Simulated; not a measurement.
# CH9NSn (built from SMILES C[NH][SnH3].[H][H]): a barrier at many levels of theory

Aim: the barrier and energy of one elementary step (Sn1–H8 formed, N2–H7 formed, Sn1–N2 broken, H7–H8 broken) from LDA up to coupled cluster, on fixed structures, to see where each rung fails.

Computed with an electronic-structure code, Gaussian basis. Level: single points in def2-TZVPP on PBE0-D4/def2-TZVP structures.

Levels: SPW92, PBE-D4, BLYP-D4, r2SCAN-D4, B97M-V, PBE0-D4, B3LYP-D4, r2SCAN0-D4, BHLYP-D4, CAM-B3LYP-D4, wB97X-V, wB97M-V, B2PLYP, PBE-QIDH, RPA on PBE, Hartree-Fock, MP2, CCSD, CCSD(T). The reference is CCSD(T) at the basis limit, from triple and quadruple zeta. Zero-point energies come from PBE0-D4 vibrations.

Cores are frozen in the correlated methods. Filled d shells of the heavier atoms are correlated. Core potentials replace the inner electrons past krypton, and spin-orbit coupling is left out. B3LYP uses VWN-RPA correlation. B2PLYP carries no dispersion term here.

82 further runs of the same task are left out: 2 that didn't finish, 80 set aside as unsound or not needed.

**1. The three structures**

Charge 0, multiplicity 1. The folders r, ts and p hold the start, the saddle and the end; their coordinates stand in the first inputs.

```csv
pair,r (Å),ts (Å),p (Å)
Sn1–H8,4.557,2.252,1.705
N2–H7,2.560,1.249,1.012
Sn1–N2,2.030,2.176,3.008
H7–H8,0.750,1.094,3.184
```

**2. SPW92/def2-TZVPP**

Contents of r/in.yaml:

```yaml
crystal:
  periodic: [false, false, false]
  atoms:
    - {symbol: Sn, position_ang: [-1.263020, 1.104417, 0.682017]}
    - {symbol: N, position_ang: [-0.092704, -0.505975, 0.284241]}
    - {symbol: C, position_ang: [0.137922, -0.862185, -1.103939]}
    - {symbol: H, position_ang: [-2.794385, 0.986297, -0.086073]}
    - {symbol: H, position_ang: [-0.420319, 2.452418, 0.065920]}
    - {symbol: H, position_ang: [-1.439637, 1.162400, 2.375739]}
    - {symbol: H, position_ang: [2.402005, -0.123251, 0.714536]}
    - {symbol: H, position_ang: [3.147905, -0.041810, 0.706954]}
    - {symbol: H, position_ang: [-0.356308, -1.316875, 0.827738]}
    - {symbol: H, position_ang: [0.903108, -1.642438, -1.173449]}
    - {symbol: H, position_ang: [-0.750352, -1.218130, -1.646813]}
    - {symbol: H, position_ang: [0.525884, 0.004931, -1.646868]}
basis:
  gaussian: {orbitals: def2-TZVPP}
hamiltonian: {xc: lda}
```

Contents of ts/in.yaml:

```yaml
crystal:
  periodic: [false, false, false]
  atoms:
    - {symbol: Sn, position_ang: [-0.573641, 1.177248, 0.862842]}
    - {symbol: N, position_ang: [0.166564, -0.742300, 0.155398]}
    - {symbol: C, position_ang: [0.158533, -0.984062, -1.281715]}
    - {symbol: H, position_ang: [-2.209338, 0.852287, 0.372342]}
    - {symbol: H, position_ang: [-0.050013, 2.493950, -0.076868]}
    - {symbol: H, position_ang: [-0.600281, 1.352199, 2.554237]}
    - {symbol: H, position_ang: [1.179831, -0.194466, 0.639303]}
    - {symbol: H, position_ang: [1.613809, 0.697903, 1.100059]}
    - {symbol: H, position_ang: [-0.194396, -1.539929, 0.672416]}
    - {symbol: H, position_ang: [0.640176, -1.934147, -1.525660]}
    - {symbol: H, position_ang: [-0.853577, -0.992787, -1.697975]}
    - {symbol: H, position_ang: [0.722433, -0.186096, -1.774378]}
basis:
  gaussian: {orbitals: def2-TZVPP}
hamiltonian: {xc: lda}
```

Contents of p/in.yaml:

```yaml
crystal:
  periodic: [false, false, false]
  atoms:
    - {symbol: Sn, position_ang: [-0.394086, 1.783219, 0.861787]}
    - {symbol: N, position_ang: [0.217814, -1.098438, 0.253400]}
    - {symbol: C, position_ang: [0.294868, -1.253271, -1.190280]}
    - {symbol: H, position_ang: [-1.678526, 1.191331, -0.089829]}
    - {symbol: H, position_ang: [-0.743802, 3.446923, 1.158171]}
    - {symbol: H, position_ang: [-0.307657, 1.034178, 2.389449]}
    - {symbol: H, position_ang: [1.090571, -1.360561, 0.694047]}
    - {symbol: H, position_ang: [1.092954, 1.752780, 0.028949]}
    - {symbol: H, position_ang: [-0.502182, -1.692767, 0.644534]}
    - {symbol: H, position_ang: [0.517258, -2.271921, -1.532843]}
    - {symbol: H, position_ang: [-0.653560, -0.944617, -1.635179]}
    - {symbol: H, position_ang: [1.066447, -0.587056, -1.582207]}
basis:
  gaussian: {orbitals: def2-TZVPP}
hamiltonian: {xc: lda}
```

The same command starts each run, in its folder.

Run with:

```
$ dft run in.yaml --threads 4 --pin off --events-out ev --progress --plain --max-ram 9574MiB
```

The runs that follow: PBE-D4/def2-TZVPP; BLYP-D4/def2-TZVPP; r2SCAN-D4/def2-TZVPP; B97M-V/def2-TZVPP; PBE0-D4/def2-TZVPP; B3LYP-D4/def2-TZVPP; r2SCAN0-D4/def2-TZVPP; BHLYP-D4/def2-TZVPP; CAM-B3LYP-D4/def2-TZVPP; wB97X-V/def2-TZVPP; wB97M-V/def2-TZVPP; B2PLYP/def2-TZVPP; PBE-QIDH/def2-TZVPP; RPA on PBE/def2-TZVPP; CCSD(T)/def2-TZVPP; MP2/def2-QZVPP; SPW92/def2-SVP; PBE-D4/def2-SVP; PBE0-D4/def2-SVP; wB97M-V/def2-SVP; CCSD(T)/def2-SVP; Vibrations of the start structure; Vibrations of the end structure.

What does the calculation give? Wanted: barrier, CCSD(T)/CBS; reverse barrier, CCSD(T)/CBS; step energy, CCSD(T)/CBS; barrier with zero-point energy; step energy with zero-point energy; imaginary mode at the saddle; largest T1 diagnostic.

The runs gave:

| quantity | value |
| --- | --- |
| barrier, CCSD(T)/CBS | 141.5 kJ/mol |
| reverse barrier, CCSD(T)/CBS | 183.3 kJ/mol |
| step energy, CCSD(T)/CBS | -41.9 kJ/mol |
| barrier with zero-point energy | 143.6 kJ/mol |
| step energy with zero-point energy | -25.5 kJ/mol |
| imaginary mode at the saddle | 1437i cm⁻¹ |
| largest T1 diagnostic | 0.013 |

wB97X-V is the best functional here (-0.3 kJ/mol from CCSD(T)/CBS); SPW92 is the worst (-60.6 kJ/mol). By rung, the mean size of the error is: LDA 60.6, GGA 24.1, meta-GGA 21.3, hybrid 11.3, range-separated hybrid 2.6, double hybrid 2.9 kJ/mol. PBE-D4 gives a barrier 31.1 kJ/mol too low, outside chemical accuracy (1 kcal/mol, 4.2 kJ/mol). Every functional without exact exchange puts the barrier too low, the usual mark of self-interaction error, which favours the spread-out density of a saddle. The barrier rises with the share of exact exchange, from BLYP-D4 through B3LYP-D4 to BHLYP-D4 (-17.2, -9.0, +4.7 kJ/mol). Hartree-Fock, with no correlation, is off by +40.8 kJ/mol. Zero-point motion raises the barrier by 2.1 kJ/mol.

Time and hardware: 151 of the runs behind this (inputs of 2 to 12 atoms) took 0.1 s to 2.5 min of wall time each (median 2 s), on 4 threads of Arm Neoverse V1. Among them: CCSD(T)/def2-QZVPP (2 atoms), 0.15 s; PBE-D4/def2-TZVPP (7 runs, 2 to 12 atoms), 0.1 to 1.8 s each; CAM-B3LYP-D4/def2-TZVPP (7 runs, 2 to 12 atoms), 0.15 to 2.6 s each; wB97M-V/def2-SVP (3 runs, 12 atoms), 3.5 to 3.7 s each; B97M-V/def2-TZVPP (7 runs, 2 to 12 atoms), 0.2 to 8.5 s each; PBE0-D4/def2-TZVP vibrational analysis (7 runs, 2 to 12 atoms), 0.2 s to 2.1 min each. This isn't a like-for-like benchmark. The hosts were shared, and the program was a development build.
